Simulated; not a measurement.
# Zn4NO4: the cost of one run

Program: an electronic-structure code. Level of theory: DFT PBE+D3(BJ), scalar-relativistic, plane waves, PAW. These are calculated values, not measurements.

5 further runs of the same task are left out: 1 that didn't finish, 4 set aside as unsound or not needed.

**1. The structure to begin with**

The structure is hexagonal, space group P-6m2 (No. 187). Conventional cell: a = 3.272 Å, b = 3.272 Å, c = 28.000 Å, α = 90.00°, β = 90.00°, γ = 120.00°. Around Zn (site symmetry -6m2) lie 3 O at 1.89 Å. O (site symmetry -6m2) has 3 Zn at 1.89 Å in its first shell of neighbours.

Coordinates:

```xyz
2
Lattice="3.2719 0.0000 0.0000 -1.6359 2.8335 0.0000 0.0000 0.0000 28.0000" Properties=species:S:1:pos:R:3 pbc="T T T"
Zn    0.0000    1.8890   14.0000
O     1.6359    0.9445   14.0000
```

This sheet was relaxed beforehand with the same method; its gap on the mesh is 1.65 eV.

**3. Setting up the map**

Atoms count from 1 in the order of the input.

N is moved over the surface cell; relaxed at each place: the height of the adsorbate's atoms; substrate rigid; the origin of the map has the adsorbate above Zn1.

The axes are (1) position of N9 along the first surface vector, from above Zn1: 6 values from 0.000 to 0.833, periodic; (2) position of N9 along the second surface vector, from above Zn1: 6 values from 0.000 to 0.833, periodic.

Relaxed at each point: the height of the adsorbate's atoms; substrate rigid. Points are written as (first, second).

The two vectors of the plane (Å): (3.272, 0.000, 0.000); (-1.636, 2.833, 0.000).

(The set-up runs are not shown.)

**4. Grid point (0/6, 0/6) of the map's two axes**

Input file input.yaml:

```yaml
crystal:
  lattice:
    - [6.5437015299, 0.0, 0.0]
    - [-3.271850765, 5.6670117597, 0.0]
    - [0.0, 0.0, 15.5]
  atoms:
    - { symbol: Zn, position: [0.1666666667, 0.3333333333, 0.2580645161] }
    - { symbol: Zn, position: [0.1666666667, 0.8333333333, 0.2580645161] }
    - { symbol: Zn, position: [0.6666666667, 0.3333333333, 0.2580645161] }
    - { symbol: Zn, position: [0.6666666667, 0.8333333333, 0.2580645161] }
    - { symbol: O, position: [0.3333333333, 0.1666666667, 0.2580645161] }
    - { symbol: O, position: [0.3333333333, 0.6666666667, 0.2580645161] }
    - { symbol: O, position: [0.8333333333, 0.1666666667, 0.2580645161] }
    - { symbol: O, position: [0.8333333333, 0.6666666667, 0.2580645161] }
    - { symbol: "N", position: [0.1666666667, 0.3333333333, 0.3832258065], spin: 3.0 }
basis:
  ecutwfc: 420
kpoints:
  mp_grid: { grid: [6, 6, 1] }
hamiltonian:
  xc: pbe
  pseudopotentials: { kind: paw, paw: { folder: soft_1 } }
  dispersion: d3bj
scf:
  occupations: { method: gaussian, width: 0.05 }
output:
  forces: true
  eigenvalues: true
  populations: true
magnetization:
  spin_polarized: true
relax:
  adjacent_minimum: "off"
  f_tol: 0.025
  max_steps: 16
  constraints: [{ sites: [0, 1, 2, 3, 4, 5, 6, 7] }, { sites: [8], fix: xy }]
efield:
  axis: 3
  dipole_correction: true
  ramp_width: 0.04
```

Command:

```bash
$ dft run input.yaml --threads 4 --pin off --max-ram 12288MiB --backend cpu --events-out ev --progress --plain --runs-dir out
```

What time and memory should one allow on 4 threads of Arm Neoverse V2, shared host?

About 47 s, with a peak of 1.1 GiB.
